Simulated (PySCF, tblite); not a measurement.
**C₇H₁₂BF: geometry, infrared bands and NMR shifts**

Aim: predict the infrared bands and NMR shifts of C₇H₁₂BF (`C=C(/C=C/F)CB(C)C`).

Computed with tblite 0.8.0 and PySCF 2.14.0, with density-fitted response routines of our own, on a single molecule in the gas phase. Atoms count from 0, in the outputs and in this text.

## Step 1: The starting structure

21 atoms, charge 0, multiplicity 1; geometry from: force field or distance geometry start.

Bonds of the start (Å): C0–C1 1.33, C1–C2 1.44, C2–C3 1.31, C3–F4 1.34, C1–C5 1.47, C5–B6 1.61, B6–C7 1.60, B6–C8 1.59, C0–H9 1.09, C0–H10 1.09, C2–H11 1.10, C3–H12 1.09, C5–H13 1.10, C5–H14 1.11, C7–H15 1.11, C7–H16 1.13, C7–H17 1.08, C8–H18 1.12, C8–H19 1.09, C8–H20 1.10.

## Step 2: Geometry optimisation with GFN2-xTB

The job: settings as JSON, then the geometry in Å.

```
{"job": {"kind": "relax", "xc": "GFN2-xTB", "basis": "xTB"}, "charge": 0, "multiplicity": 1}
C     -1.428700    -1.999500    -0.709000
C     -1.192700    -0.825500    -0.123000
C     -2.091100     0.258900    -0.403600
C     -1.951600     1.459100     0.113000
F     -2.764900     2.506000    -0.103500
C     -0.033500    -0.755200     0.771100
B      1.023400     0.348400     0.260700
C      1.882600    -0.140100    -0.992500
C      1.701200     1.231300     1.395100
H     -0.767500    -2.841500    -0.499600
H     -2.281800    -2.115400    -1.375400
H     -2.949200     0.119200    -1.081700
H     -1.127200     1.619100     0.805200
H     -0.243900    -0.546400     1.830800
H      0.503100    -1.726600     0.734200
H      1.151600    -0.336400    -1.801400
H      2.294400    -1.150700    -0.715200
H      2.671100     0.554600    -1.228800
H      0.929600     1.713800     2.046500
H      2.330700     2.000100     0.946500
H      2.335300     0.643600     2.071200
```

On the command line:

```bash
> OMP_NUM_THREADS=1 python probes_run.py task.json out
```

The driver reads the jobs from task.json and runs them one after another.

The program printed:

```text
step      E/eV     max force
  0    -734.22034    2.320
  1    -734.44725    1.753
  2    -734.58768    0.889
  3    -734.66198    0.809
  4    -734.70268    0.429
  5    -734.73132    0.390
  6    -734.76291    0.458
  7    -734.78888    0.521
  8    -734.80513    0.278
  9    -734.81631    0.239
 10    -734.82643    0.252
 11    -734.83603    0.285
 12    -734.84402    0.273
 13    -734.85228    0.200
 14    -734.85993    0.229
 15    -734.86577    0.225
 16    -734.86987    0.143
 17    -734.87338    0.165
 18    -734.87640    0.164
 19    -734.87889    0.134
 20    -734.88109    0.123
 21    -734.88311    0.105
 22    -734.88478    0.091
 23    -734.88601    0.064
 24    -734.88695    0.061
 25    -734.88776    0.068
 26    -734.88844    0.068
 27    -734.88900    0.052
 28    -734.88954    0.053
 29    -734.89019    0.075
 30    -734.89095    0.088
 31    -734.89175    0.077
 32    -734.89251    0.062
 33    -734.89332    0.083
 34    -734.89426    0.080
 35    -734.89531    0.086
 36    -734.89641    0.076
 37    -734.89763    0.100
 38    -734.89900    0.108
 39    -734.90032    0.092
 40    -734.90132    0.069
 41    -734.90199    0.059
 42    -734.90260    0.079
 43    -734.90340    0.101
 44    -734.90435    0.094
 45    -734.90527    0.069
 46    -734.90602    0.064
 47    -734.90665    0.058
 48    -734.90726    0.074
 49    -734.90784    0.060
 50    -734.90827    0.041
 51    -734.90857    0.047
 52    -734.90882    0.040
 53    -734.90904    0.031
 54    -734.90922    0.027
 55    -734.90937    0.028
 56    -734.90952    0.030
 57    -734.90971    0.029
 58    -734.90994    0.030
 59    -734.91014    0.030
 60    -734.91031    0.033
 61    -734.91048    0.032
 62    -734.91069    0.034
 63    -734.91092    0.034
 64    -734.91114    0.034
 65    -734.91135    0.033
 66    -734.91160    0.035
 67    -734.91198    0.050
 68    -734.91247    0.051
 69    -734.91303    0.071
 70    -734.91358    0.070
 71    -734.91419    0.076
 72    -734.91490    0.079
 73    -734.91570    0.059
 74    -734.91630    0.049
 75    -734.91680    0.045
 76    -734.91724    0.049
 77    -734.91805    0.062
 78    -734.91875    0.060
 79    -734.91942    0.053
 80    -734.91985    0.086
 81    -734.92050    0.090
 82    -734.92134    0.064
 83    -734.92243    0.066
 84    -734.92285    0.055
 85    -734.92337    0.057
 86    -734.92418    0.089
 87    -734.92496    0.063
 88    -734.92597    0.063
 89    -734.92685    0.047
 90    -734.92738    0.075
 91    -734.92781    0.055
 92    -734.92820    0.040
 93    -734.92859    0.045
 94    -734.92878    0.038
 95    -734.92905    0.028
 96    -734.92928    0.033
 97    -734.92957    0.034
 98    -734.92986    0.034
 99    -734.93017    0.045
100    -734.93052    0.048
101    -734.93089    0.096
102    -734.93154    0.064
103    -734.93234    0.065
104    -734.93290    0.043
105    -734.93315    0.041
106    -734.93338    0.060
107    -734.93370    0.050
108    -734.93409    0.050
109    -734.93444    0.039
110    -734.93468    0.033
111    -734.93487    0.025
112    -734.93507    0.032
113    -734.93528    0.050
114    -734.93554    0.049
115    -734.93587    0.051
116    -734.93624    0.038
117    -734.93647    0.039
118    -734.93665    0.036
119    -734.93686    0.039
120    -734.93706    0.026
121    -734.93717    0.033
122    -734.93727    0.029
123    -734.93735    0.025
124    -734.93745    0.023
125    -734.93757    0.028
126    -734.93771    0.038
127    -734.93784    0.035
128    -734.93796    0.024
129    -734.93805    0.019
130    -734.93813    0.018
131    -734.93822    0.026
132    -734.93832    0.029
133    -734.93843    0.032
134    -734.93850    0.040
135    -734.93861    0.021
136    -734.93868    0.016
137    -734.93873    0.011
138    -734.93879    0.014
139    -734.93884    0.019
140    -734.93889    0.023
141    -734.93894    0.022
142    -734.93899    0.020
143    -734.93904    0.016
144    -734.93911    0.017
145    -734.93918    0.021
146    -734.93926    0.021
147    -734.93933    0.022
148    -734.93938    0.018
149    -734.93943    0.017
150    -734.93948    0.022
151    -734.93956    0.027
152    -734.93966    0.028
153    -734.93981    0.022
154    -734.93995    0.024
155    -734.94009    0.024
156    -734.94023    0.032
157    -734.94042    0.036
158    -734.94061    0.027
159    -734.94077    0.029
160    -734.94091    0.023
161    -734.94105    0.022
162    -734.94115    0.028
163    -734.94125    0.021
164    -734.94133    0.013
165    -734.94138    0.009
```

The steps of the relaxation: (not every step is listed)

```
step  energy from step 0 (eV)  largest force (eV/Å)
   0                   0.0000                2.3202
   1                  -0.2269                1.7531
   2                  -0.3673                0.8890
   3                  -0.4416                0.8086
   4                  -0.4823                0.4291
   5                  -0.5110                0.3899
   6                  -0.5426                0.4585
   7                  -0.5685                0.5211
   8                  -0.5848                0.2782
  23                  -0.6657                0.0640
  38                  -0.6787                0.1082
  53                  -0.6887                0.0312
  68                  -0.6921                0.0508
  83                  -0.7021                0.0657
  98                  -0.7095                0.0339
 113                  -0.7149                0.0496
 128                  -0.7176                0.0238
 143                  -0.7187                0.0159
 158                  -0.7203                0.0269
 160                  -0.7206                0.0235
 161                  -0.7207                0.0224
 162                  -0.7208                0.0281
 163                  -0.7209                0.0214
 164                  -0.7210                0.0132
 165                  -0.7210                0.0089
```

Distances of close pairs at the start and the end, largest changes first:

```
  bond  before (Å)  after (Å)  change (Å)
C7–H16       1.126      1.091      -0.035
 C1–C5       1.466      1.501      +0.035
C8–H18       1.119      1.087      -0.032
 B6–C7       1.596      1.574      -0.022
 C5–B6       1.611      1.589      -0.022
C2–H11       1.103      1.081      -0.021
C7–H15       1.108      1.088      -0.020
 C1–C2       1.436      1.454      +0.018
```

The next job starts from the end point, and lists it.

## Step 3: Harmonic vibrations with GFN2-xTB

The job: settings as JSON, then the geometry in Å.

```
{"job": {"kind": "ir", "xc": "GFN2-xTB", "basis": "xTB"}, "charge": 0, "multiplicity": 1}
C     -1.379096    -2.165465    -0.562303
C     -1.188111    -0.936187    -0.082309
C     -1.978768     0.170262    -0.597320
C     -1.807176     1.439916    -0.255803
F     -2.577674     2.414892    -0.774872
C     -0.168614    -0.636992     0.977571
B      1.119284     0.168506     0.510058
C      1.548319     0.175911    -1.004253
C      1.996104     0.908725     1.590511
H     -0.813047    -3.008419    -0.204367
H     -2.103141    -2.371288    -1.332563
H     -2.754610    -0.074224    -1.309986
H     -1.069601     1.833787     0.426119
H     -0.662553    -0.133063     1.812225
H      0.195510    -1.587161     1.381003
H      0.709721     0.353500    -1.674361
H      1.930100    -0.810964    -1.268700
H      2.329749     0.894175    -1.240745
H      1.765889     0.638916     2.618500
H      1.836678     1.983930     1.500506
H      3.062115     0.758187     1.431662
```

The program printed:

```text
mode    cm-1     km/mol
  1     -17.0      0.38
  2      36.6      0.33
  3      58.1      0.67
  4      82.6      3.02
  5     118.1      0.01
  6     127.2      0.89
  7     192.1      1.18
  8     216.1      1.81
  9     269.1      0.73
 10     296.2      0.37
 11     331.6      3.95
 12     364.7      1.26
 13     454.7      2.04
 14     511.5      2.93
 15     576.0      1.89
 16     663.0      0.53
 17     691.1      1.42
 18     707.7      1.42
 19     742.0      1.13
 20     749.3      0.55
 21     860.5      6.80
 22     870.5     18.85
 23     882.0     35.94
 24     896.6    137.80
 25     923.3      2.49
 26     972.7      5.90
 27     980.0     19.96
 28    1095.7    194.64
 29    1109.6     31.12
 30    1123.5    127.54
 31    1172.8    188.36
 32    1220.2      7.79
 33    1258.2     62.37
 34    1265.5     10.70
 35    1314.2     42.59
 36    1385.5     46.21
 37    1391.1     18.77
 38    1416.1      2.77
 39    1455.8      8.93
 40    1481.2      1.66
 41    1485.1      0.76
 42    1491.8      1.82
 43    1496.6      0.72
 44    1669.2     13.75
 45    1680.6     72.38
 46    2946.9     24.63
 47    2968.4     26.95
 48    2995.4      1.97
 49    2998.3     39.94
 50    3027.1     14.65
 51    3031.8     40.56
 52    3036.1     25.19
 53    3038.1     45.84
 54    3075.8      8.27
 55    3097.3     31.16
 56    3103.3     23.69
 57    3128.8     46.94
```

Which atoms move in the most intense modes:

```
cm⁻¹  km/mol                                   atoms
 897   137.8                       B6 23 %, H16 11 %
1096   194.6                        C3 47 %, F4 34 %
1124   127.5                        B6 55 %, C8 10 %
1173   188.4                                 B6 61 %
1258    62.4             H13 31 %, H14 21 %, C5 21 %
1386    46.2  H19 19 %, H20 17 %, H16 13 %, H18 13 %
1681    72.4                        C2 49 %, C3 46 %
3129    46.9                       H9 57 %, H10 33 %
```

## Step 4: Shielding tensors: PBE0/pcSseg-1

Same as in step 3 but for these lines:

```diff
@@ -1,2 +1,2 @@
-{"job": {"kind": "ir", "xc": "GFN2-xTB", "basis": "xTB"}, "charge": 0, "multiplicity": 1}
+{"job": {"kind": "nmr", "xc": "PBE0", "basis": "pcSseg-1"}, "charge": 0, "multiplicity": 1}
 C     -1.379096    -2.165465    -0.562303
```

With the program's defaults for keys left out, this is: GIAO PBE0/pcSseg-1 NMR shielding, non-relativistic, gas phase.

The program printed:

```text
coarse grid: 17216 points
cycle   1  E = -397.9543267328  dE =  9.795e-01  |g| = 6.631e-01  |ddm| = 4.053e+00
cycle   2  E = -397.9078964905  dE =  4.643e-02  |g| = 8.147e-01  |ddm| = 1.172e+00
cycle   3  E = -398.0536092755  dE = -1.457e-01  |g| = 1.322e-01  |ddm| = 7.064e-01
cycle   4  E = -398.0578636845  dE = -4.254e-03  |g| = 4.362e-02  |ddm| = 1.581e-01
cycle   5  E = -398.0583126885  dE = -4.490e-04  |g| = 1.496e-02  |ddm| = 4.949e-02
cycle   6  E = -398.0583580551  dE = -4.537e-05  |g| = 3.668e-03  |ddm| = 1.363e-02
cycle   7  E = -398.0583608661  dE = -2.811e-06  |g| = 9.069e-04  |ddm| = 3.590e-03
final grid: 165736 points
cycle   8  E = -398.1164755647  dE = -7.139e-05  |g| = 9.828e-03  |ddm| = 4.589e-02
cycle   9  E = -398.1164698403  dE =  5.724e-06  |g| = 1.139e-02  |ddm| = 1.750e-02
cycle  10  E = -398.1164992395  dE = -2.940e-05  |g| = 1.664e-03  |ddm| = 1.002e-02
cycle  11  E = -398.1164996900  dE = -4.505e-07  |g| = 3.020e-04  |ddm| = 1.552e-03
cycle  12  E = -398.1164997053  dE = -1.534e-08  |g| = 1.493e-04  |ddm| = 3.495e-04
cycle  13  E = -398.1164997107  dE = -5.387e-09  |g| = 3.368e-05  |ddm| = 1.570e-04
cycle  14  E = -398.1164997109  dE = -2.474e-10  |g| = 1.020e-05  |ddm| = 3.730e-05
converged SCF energy = -398.1164997109

GIAO shielding tensors (ppm)
atom      isotropic    diamagn.    paramagn.     s11        s22        s33       span
  0 C       64.839     251.896    -187.058    -32.151     84.499    142.167    174.318
  1 C       36.340     260.454    -224.114    -80.475     22.997    166.497    246.972
  2 C       62.452     253.522    -191.070    -29.322     75.901    140.775    170.097
  3 C       25.005     256.933    -231.928    -58.684     57.692     76.005    134.689
  4 F      299.162     471.249    -172.087    204.945    288.095    404.447    199.501
  5 C      144.809     252.647    -107.838    127.236    141.565    165.626     38.391
  6 B        9.341     189.286    -179.945    -50.632    -42.006    120.660    171.293
  7 C      173.763     254.413     -80.650    152.966    182.637    185.688     32.722
  8 C      170.829     253.222     -82.393    151.275    173.368    187.844     36.569
  9 H       26.628      32.042      -5.415     23.379     25.448     31.057      7.678
 10 H       26.410      30.919      -4.509     23.528     25.327     30.376      6.849
 11 H       25.274      31.417      -6.143     23.272     24.283     28.267      4.994
 12 H       25.398      33.653      -8.255     22.219     23.383     30.593      8.374
 13 H       29.193      33.074      -3.881     25.889     29.035     32.655      6.766
 14 H       29.685      33.163      -3.478     25.331     30.295     33.429      8.099
 15 H       30.509      33.583      -3.074     25.607     30.674     35.248      9.641
 16 H       31.173      31.628      -0.455     26.264     30.323     36.932     10.668
 17 H       30.793      31.528      -0.736     27.236     29.513     35.629      8.394
 18 H       30.674      31.083      -0.409     26.957     29.941     35.123      8.166
 19 H       30.898      30.561       0.337     28.023     28.670     36.000      7.976
 20 H       30.590      29.795       0.795     26.730     29.197     35.841      9.111
```

Run time: 75 s. Hardware: 1 thread of Arm Neoverse N1, shared host; peak memory 1 GiB.

The references, computed at this level on geometries of the same kind, shield at (ppm): 1H TMS 31.72, 13C TMS 186.9, 19F CFCl3 170.9, 11B BF3·OEt2 100.1. Their shielding less the atom's gives the shift. The references are single molecules in the gas phase, so shifts against H2O, NH3, PH3, H3PO4 or CFCl3 are not on the usual liquid scales and can be off by tens of ppm. Atoms listed in one row are averaged.

```
                       atoms                                 environment  σ (ppm)  δ (ppm)  δ scaled to CDCl3
                          C3                                   alkene CH     25.0    161.9              156.1
                          C1             fully substituted alkene carbon     36.3    150.6              145.1
                          C2                                   alkene CH     62.5    124.5              119.6
                          C0                        terminal =CH2 carbon     64.8    122.1              117.2
                          C5                 allylic sp3 CH2 bonded to B    144.8     42.1               39.2
                      C7, C8                   methyl carbon bonded to B    172.3     14.6               12.4
                         H11                    hydrogen on an alkene CH    25.27     6.44               6.18
                         H12                    hydrogen on an alkene CH    25.40     6.32               6.06
                         H10          hydrogen on a terminal =CH2 carbon    26.41     5.31               5.11
                          H9          hydrogen on a terminal =CH2 carbon    26.63     5.09               4.90
                    H13, H14  hydrogen on an allylic sp3 CH2 bonded to B    29.44     2.28               2.25
H15, H16, H17, H18, H19, H20     hydrogen on a methyl carbon bonded to B    30.77     0.94               1.00
                          F4                            vinylic fluorine    299.2   -128.2                  –
                          B6                         boron bonded to 3 C      9.3     90.7                  –
```

The scaled column applies a straight-line fit of computed shieldings to shifts measured in CDCl3, and one for carbons that bear F (root-mean-square error 0.16 ppm for H, 1.9 ppm for C).

Charges from the same density, by scheme (e):

```
 atoms  Mulliken    IAO  Hirshfeld  ESP fit
    C0     -0.06  -0.34      -0.11    -0.58
    C1     -0.37   0.04       0.01     0.30
    C2     -0.12  -0.20      -0.07    -0.38
    C3      0.26   0.14       0.05     0.12
    F4     -0.28  -0.27      -0.09    -0.18
    C5     -0.33  -0.41      -0.14    -0.59
    B6      0.38   0.34       0.21     0.81
C7, C8     -0.49  -0.58      -0.20    -0.78
```

Mayer bond orders: C0–C1 1.91, C1–C2 1.07, C2–C3 1.81, C3–F4 0.92, C1–C5 1.05, C5–B6 0.96, B6–C7 1.08, B6–C8 1.06.

## Step 5: Outcome

```
                                                               quantity                                       value
                              strongest single infrared mode (GFN2-xTB)                       1096 cm⁻¹, 195 km/mol
                                           zero-point energy (GFN2-xTB)                              106.5 kcal/mol
13C shifts against TMS (PBE0/pcSseg-1, means over atoms taken as alike)  161.9, 150.6, 124.5, 122.1, 42.1, 14.6 ppm
 1H shifts against TMS (PBE0/pcSseg-1, means over atoms taken as alike)      6.44, 6.32, 5.31, 5.09, 2.28, 0.94 ppm
                               19F shifts against CFCl3 (PBE0/pcSseg-1)                                  -128.2 ppm
                            11B shifts against BF3·OEt2 (PBE0/pcSseg-1)                                    90.7 ppm
```

In words: Relaxing lowered the energy by 0.721 eV in 165 steps; the close pair that moved most is C7–H16, from 1.126 to 1.091 Å. The lowest mode is slightly imaginary (17i cm⁻¹), a soft motion within the noise of the Hessian, so the minimum is not strictly shown. The strongest single mode, at 1096 cm⁻¹, moves mainly C3 and F4. Unscaled tight-binding wavenumbers are off by several per cent, some by more. Its intensities can rank the bands wrongly. At PBE0/pcSseg-1: The widest tensor belongs to C1: span 247 ppm, with a paramagnetic part of -224 ppm.
